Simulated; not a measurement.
# CH5FOSi: molecular dynamics

The plan is to follow the molecule's vibrations and see whether its bonds hold. The start is relaxed first. Runs: 150 steps of 0.5 fs at constant energy, with velocities drawn for 2000 K; 40 steps of 3 fs under a Nosé-Hoover thermostat at 500 K. SMILES of the start: CO[SiH2]F.

Method: RKS PBE-D4/def2-SVP.

## (1) The starting structure

Bond lengths: Si1–F2 1.590 Å, Si1–H3 1.460 Å, Si1–H4 1.459 Å, Si1–O5 1.679 Å, O5–C6 1.420 Å, C6–H7 1.110 Å, C6–H8 1.110 Å, C6–H9 1.110 Å. Angles: F2–Si1–H3 109.5°, F2–Si1–H4 109.5°, F2–Si1–O5 109.5°, H3–Si1–H4 109.5°, H3–Si1–O5 109.5°, H4–Si1–O5 109.5°, Si1–O5–C6 125.0°, O5–C6–H7 109.5°, O5–C6–H8 109.5°, O5–C6–H9 109.5°, H7–C6–H8 109.4°, H7–C6–H9 109.4°, H8–C6–H9 109.4°.

Coordinates:

```xyz
9

Si    0.0000    0.0000    0.0000
F     0.0000    0.0000    1.5900
H     1.3768    0.0000   -0.4862
H    -0.6877    1.1914   -0.4862
O    -0.7913   -1.3709   -0.5594
C    -1.5365   -2.2685    0.2501
H    -1.2251   -2.1576    1.3097
H    -2.6187   -2.0400    0.1571
H    -1.3490   -3.3106   -0.0830
```

## (2) Preparing the start

File input.yaml:

```yaml
crystal:
  periodic: [false, false, false]
  atoms:
    - { symbol: Si, position_ang: [0.0, 0.0, 0.0] }
    - { symbol: F, position_ang: [0.0, 0.0, 1.59] }
    - { symbol: H, position_ang: [1.3768, 0.0, -0.4862] }
    - { symbol: H, position_ang: [-0.6877, 1.1914, -0.4862] }
    - { symbol: O, position_ang: [-0.7913, -1.3709, -0.5594] }
    - { symbol: C, position_ang: [-1.5365, -2.2685, 0.2501] }
    - { symbol: H, position_ang: [-1.2251, -2.1576, 1.3097] }
    - { symbol: H, position_ang: [-2.6187, -2.04, 0.1571] }
    - { symbol: H, position_ang: [-1.349, -3.3106, -0.083] }
basis:
  gaussian: { orbitals: def2-SVP }
hamiltonian:
  xc: pbe
  dispersion: d4
relax:
  f_tol: 0.02
  max_steps: 40
```

Launch:

```console
dft run input.yaml --threads 1 --pin off --max-ram 2048MiB --backend cpu --events-out ev --progress --plain --runs-dir out
```

Standard output, shortened:

```text
Warning: RAYON_NUM_THREADS=1 ignored (pool sized by the plan → 1); use --threads N
[...]
Functional definition: PBE
[...]
935 factors; their error is unknown
[...]
mean field -13744.47704289 eV, -505.1002149851 hartree, gradient 2.0e-5 eV, S^2 0.000000; 0 other end points of the search recorded, 0 dependent functions left out
[...]
reference -13744.47707540 eV, -505.1002161800 hartree; 21, 21 occupied and 64, 64 virtual orbitals, 935 factors
relax step   1: F+E_penalty+E_count = -13744.61795799 eV  Δ(F+E_penalty+E_count) = +0.000e0 eV  max|allowed force component| = 1.761e0 eV/Å  Δτ_max = 0.0000 Å  (26 SCF iters, accepted)
[...]
relax step   4: F+E_penalty+E_count = -13744.73951721 eV  Δ(F+E_penalty+E_count) = -1.975e-2 eV  max|allowed force component| = 4.956e-1 eV/Å  Δτ_max = 0.2000 Å  (33 SCF iters, accepted)
[...]
relax step   7: F+E_penalty+E_count = -13744.79211439 eV  Δ(F+E_penalty+E_count) = -2.910e-3 eV  max|allowed force component| = 3.922e-2 eV/Å  Δτ_max = 0.0475 Å  (27 SCF iters, accepted)
[...]
relax step  10: F+E_penalty+E_count = -13744.79656285 eV  Δ(F+E_penalty+E_count) = -1.182e-3 eV  max|allowed force component| = 6.008e-2 eV/Å  Δτ_max = 0.0520 Å  (27 SCF iters, accepted)
[...]
relax step  12: F+E_penalty+E_count = -13744.79758442 eV  Δ(F+E_penalty+E_count) = -3.289e-4 eV  max|allowed force component| = 3.189e-2 eV/Å  Δτ_max = 0.0171 Å  (29 SCF iters, accepted)
[...]
relax step  13: F+E_penalty+E_count = -13744.79776966 eV  Δ(F+E_penalty+E_count) = -1.852e-4 eV  max|allowed force component| = 1.386e-2 eV/Å  Δτ_max = 0.0178 Å  (29 SCF iters, accepted)
935 factors; their error is unknown
mean field -13744.65788783 eV, -505.1068609139 hartree, gradient 1.4e-5 eV, S^2 0.000000; 1 other end points of the search recorded, 0 dependent functions left out
[...]
reference -13744.65792058 eV, -505.1068621177 hartree; 21, 21 occupied and 64, 64 virtual orbitals, 935 factors
Total energy: -13744.79780242 eV, -505.1120026802 hartree
Atom 0 at     0.060121    -0.049900     0.026148 Å, force     0.000300     0.000209     0.013858 eV/Å
Atom 1 at     0.319596     0.321023     1.600802 Å, force    -0.000834    -0.001131    -0.010762 eV/Å
Atom 2 at     1.329967     0.161484    -0.727868 Å, force    -0.001352     0.003042    -0.001287 eV/Å
Atom 3 at    -1.084911     0.811770    -0.425657 Å, force     0.001541    -0.000279    -0.001727 eV/Å
Atom 4 at    -0.314427    -1.658342    -0.151398 Å, force     0.007889    -0.000877    -0.002450 eV/Å
Atom 5 at    -1.533504    -2.252645     0.261018 Å, force    -0.009506    -0.003486     0.001224 eV/Å
Atom 6 at    -1.549590    -2.427837     1.359314 Å, force     0.000317    -0.001343     0.003056 eV/Å
Atom 7 at    -2.418946    -1.629019    -0.003362 Å, force     0.000226     0.002577    -0.000713 eV/Å
Atom 8 at    -1.639805    -3.232734    -0.246897 Å, force     0.001418     0.001289    -0.001200 eV/Å
Dipole moment:    -0.271601    -0.094096    -0.140042 e Å
```

Wall time 31 s (1 thread of Arm Neoverse V2, shared host); peak memory 0.14 GiB.

The steps of the relaxation:

| step | energy from step 1 (eV) | largest force component (eV/Å) |
| --- | --- | --- |
| 1 | 0.0000 | 1.7611 |
| 2 | -0.0771 | 1.0768 |
| 3 | -0.1018 | 0.1887 |
| 4 | -0.1216 | 0.4956 |
| 5 | -0.1507 | 0.3712 |
| 6 | -0.1712 | 0.1182 |
| 7 | -0.1742 | 0.0392 |
| 8 | -0.1754 | 0.2217 |
| 9 | -0.1774 | 0.0713 |
| 10 | -0.1786 | 0.0601 |
| 11 | -0.1793 | 0.0660 |
| 12 | -0.1796 | 0.0319 |
| 13 | -0.1798 | 0.0139 |

Step 1 is the start.

After: Bond lengths: Si1–F2 1.638 Å, Si1–H3 1.492 Å, Si1–H4 1.503 Å, Si1–O5 1.661 Å, O5–C6 1.418 Å, C6–H7 1.112 Å, C6–H8 1.115 Å, C6–H9 1.109 Å. Angles: F2–Si1–H3 108.6°, F2–Si1–H4 106.3°, F2–Si1–O5 111.0°, H3–Si1–H4 114.5°, H3–Si1–O5 106.0°, H4–Si1–O5 110.6°, Si1–O5–C6 124.7°, O5–C6–H7 111.5°, O5–C6–H8 112.3°, O5–C6–H9 108.6°, H7–C6–H8 108.1°, H7–C6–H9 108.2°, H8–C6–H9 108.0°.

## (3) Run 1

150 steps of 0.5 fs at constant energy, with velocities drawn for 2000 K, from the relaxed start.

File input.yaml:

```yaml
crystal:
  periodic: [false, false, false]
  atoms:
    - { symbol: Si, position_ang: [0.060121, -0.0499, 0.026148] }
    - { symbol: F, position_ang: [0.319596, 0.321023, 1.600802] }
    - { symbol: H, position_ang: [1.329967, 0.161484, -0.727868] }
    - { symbol: H, position_ang: [-1.084911, 0.81177, -0.425657] }
    - { symbol: O, position_ang: [-0.314427, -1.658342, -0.151398] }
    - { symbol: C, position_ang: [-1.533504, -2.252645, 0.261018] }
    - { symbol: H, position_ang: [-1.54959, -2.427837, 1.359314] }
    - { symbol: H, position_ang: [-2.418946, -1.629019, -0.003362] }
    - { symbol: H, position_ang: [-1.639805, -3.232734, -0.246897] }
basis:
  gaussian: { orbitals: def2-SVP }
hamiltonian:
  xc: pbe
  dispersion: d4
md:
  timestep: 0.5
  n_steps: 150
  ensemble: nve
  temperature: 2000.0
  initial_velocities: maxwell_boltzmann
  seed: 300482
```

Launch:

```console
dft run input.yaml --threads 1 --pin off --max-ram 2048MiB --backend cpu --events-out ev --progress --plain --runs-dir out
```

Standard output, shortened:

```text
Warning: RAYON_NUM_THREADS=1 ignored (pool sized by the plan → 1); use --threads N
[...]
[... 1 set-up line as earlier in the session ...]
[...]
935 factors; their error is unknown
[...]
mean field -13744.65787937 eV, -505.1068606032 hartree, gradient 3.5e-5 eV, S^2 0.000000; 0 other end points of the search recorded, 0 dependent functions left out
[...]
reference -13744.65791150 eV, -505.1068617841 hartree; 21, 21 occupied and 64, 64 virtual orbitals, 935 factors
md step     0: t =     0.00 fs  T =  2000.0 K  F+E_penalty+E_count = -13744.79776121 eV  E_kin = 1.809640 eV  conserved = -13742.98812123 eV  (25 SCF iters)
[...]
md step    19: t =     9.50 fs  T =   866.5 K  F+E_penalty+E_count = -13743.76660607 eV  E_kin = 0.784009 eV  conserved = -13742.98259756 eV  (28 SCF iters, 3 dispersion substeps)
[...]
md step    38: t =    19.00 fs  T =  1046.4 K  F+E_penalty+E_count = -13743.92832855 eV  E_kin = 0.946799 eV  conserved = -13742.98152921 eV  (26 SCF iters, 3 dispersion substeps)
[...]
md step    57: t =    28.50 fs  T =  1268.0 K  F+E_penalty+E_count = -13744.13331253 eV  E_kin = 1.147305 eV  conserved = -13742.98600762 eV  (26 SCF iters, 3 dispersion substeps)
[...]
md step    74: t =    37.00 fs  T =   819.6 K  F+E_penalty+E_count = -13743.72296380 eV  E_kin = 0.741557 eV  conserved = -13742.98140660 eV  (29 SCF iters, 3 dispersion substeps)
md step    75: t =    37.50 fs  T =   931.2 K  F+E_penalty+E_count = -13743.82677997 eV  E_kin = 0.842601 eV  conserved = -13742.98417927 eV  (29 SCF iters, 3 dispersion substeps)
```

## (4) More of the same log: dynamics from the start

The log, continued, shortened:

```text
md step    76: t =    38.00 fs  T =  1042.9 K  F+E_penalty+E_count = -13743.92977336 eV  E_kin = 0.943646 eV  conserved = -13742.98612715 eV  (26 SCF iters, 3 dispersion substeps)
[...]
md step    94: t =    47.00 fs  T =  1078.0 K  F+E_penalty+E_count = -13743.95537252 eV  E_kin = 0.975372 eV  conserved = -13742.98000059 eV  (28 SCF iters, 3 dispersion substeps)
[...]
md step   112: t =    56.00 fs  T =  1662.1 K  F+E_penalty+E_count = -13744.49089655 eV  E_kin = 1.503937 eV  conserved = -13742.98695980 eV  (28 SCF iters, 3 dispersion substeps)
[...]
md step   130: t =    65.00 fs  T =   945.6 K  F+E_penalty+E_count = -13743.83745227 eV  E_kin = 0.855636 eV  conserved = -13742.98181597 eV  (28 SCF iters, 3 dispersion substeps)
[...]
Total energy: -13743.93003748 eV, -505.0801129069 hartree
Atom 0 at     0.276242    -0.240898     0.026132 Å, force    -0.354993    -0.770106     1.499658 eV/Å
Atom 1 at     0.150167     0.314621     1.624548 Å, force     0.230710    -0.019489    -1.639430 eV/Å
Atom 2 at     1.356807    -1.314939     0.122091 Å, force    -0.090323     0.468384    -0.127367 eV/Å
Atom 3 at     0.610971     0.737431    -1.038005 Å, force    -0.212853     0.475763     0.155965 eV/Å
Atom 4 at    -1.185996    -1.054608    -0.301607 Å, force     1.649517    -1.014004     1.040750 eV/Å
Atom 5 at    -0.967896    -2.391877     0.370592 Å, force    -5.946165     0.686230    -2.266801 eV/Å
Atom 6 at    -0.833771    -2.332807     1.414479 Å, force     0.262109     0.401398     1.997996 eV/Å
Atom 7 at    -2.044407    -2.979125     0.172766 Å, force     2.637010     1.146191     0.517733 eV/Å
Atom 8 at    -0.187184    -2.908044    -0.084459 Å, force     1.824989    -1.374367    -1.178505 eV/Å
Dipole moment:     0.155256    -0.251695    -0.135796 e Å
```

Wall time 4.5 min (1 thread of Arm Neoverse V2, shared host); peak memory 0.11 GiB.

## (5) The trajectory

The trajectory, every 6 steps (energies from step 0):

| time (fs) | T (K) | potential energy change (meV/atom) | total energy change (meV/atom) |
| --- | --- | --- | --- |
| 0.0 | 2000 | 0.0 | 0.00 |
| 3.0 | 1377 | 63.4 | 0.76 |
| 6.0 | 1141 | 86.8 | 0.38 |
| 9.0 | 758 | 125.6 | 0.81 |
| 12.0 | 1141 | 86.6 | 0.26 |
| 15.0 | 1216 | 79.2 | 0.38 |
| 18.0 | 1214 | 79.5 | 0.47 |
| 21.0 | 1101 | 90.9 | 0.50 |
| 24.0 | 961 | 105.0 | 0.60 |
| 27.0 | 1276 | 73.0 | 0.16 |
| 30.0 | 931 | 108.2 | 0.73 |
| 33.0 | 1114 | 89.4 | 0.27 |
| 36.0 | 768 | 124.8 | 0.94 |
| 39.0 | 1144 | 86.2 | 0.18 |
| 42.0 | 975 | 103.9 | 0.82 |
| 45.0 | 1454 | 55.0 | 0.10 |
| 48.0 | 1104 | 90.9 | 0.75 |
| 51.0 | 1262 | 74.6 | 0.39 |
| 54.0 | 1215 | 79.6 | 0.67 |
| 57.0 | 1627 | 37.7 | 0.16 |
| 60.0 | 1480 | 52.6 | 0.31 |
| 63.0 | 1114 | 89.7 | 0.63 |
| 66.0 | 1092 | 91.6 | 0.35 |
| 69.0 | 796 | 121.9 | 0.82 |
| 72.0 | 1297 | 70.8 | 0.09 |
| 75.0 | 1049 | 96.4 | 0.79 |

time (fs), T (K) and a bar:
```
      0.0       2000 ##############################
      3.5       1373 ###############
      6.5       1010 ######
     10.0        993 #####
     13.0        998 ######
     16.5       1389 ###############
     19.5       1005 ######
     23.0       1141 #########
     26.0       1042 #######
     29.5       1045 #######
     32.5       1030 ######
     36.0        768 
     39.0       1144 #########
     42.5       1062 #######
     45.5       1393 ###############
     49.0       1293 #############
     52.0       1091 ########
     55.5       1594 ####################
     58.5       1363 ##############
     62.0       1388 ###############
     65.0        946 ####
     68.5        906 ###
     71.5       1198 ##########
     75.0       1049 #######
```

[end of part 1 of 2]
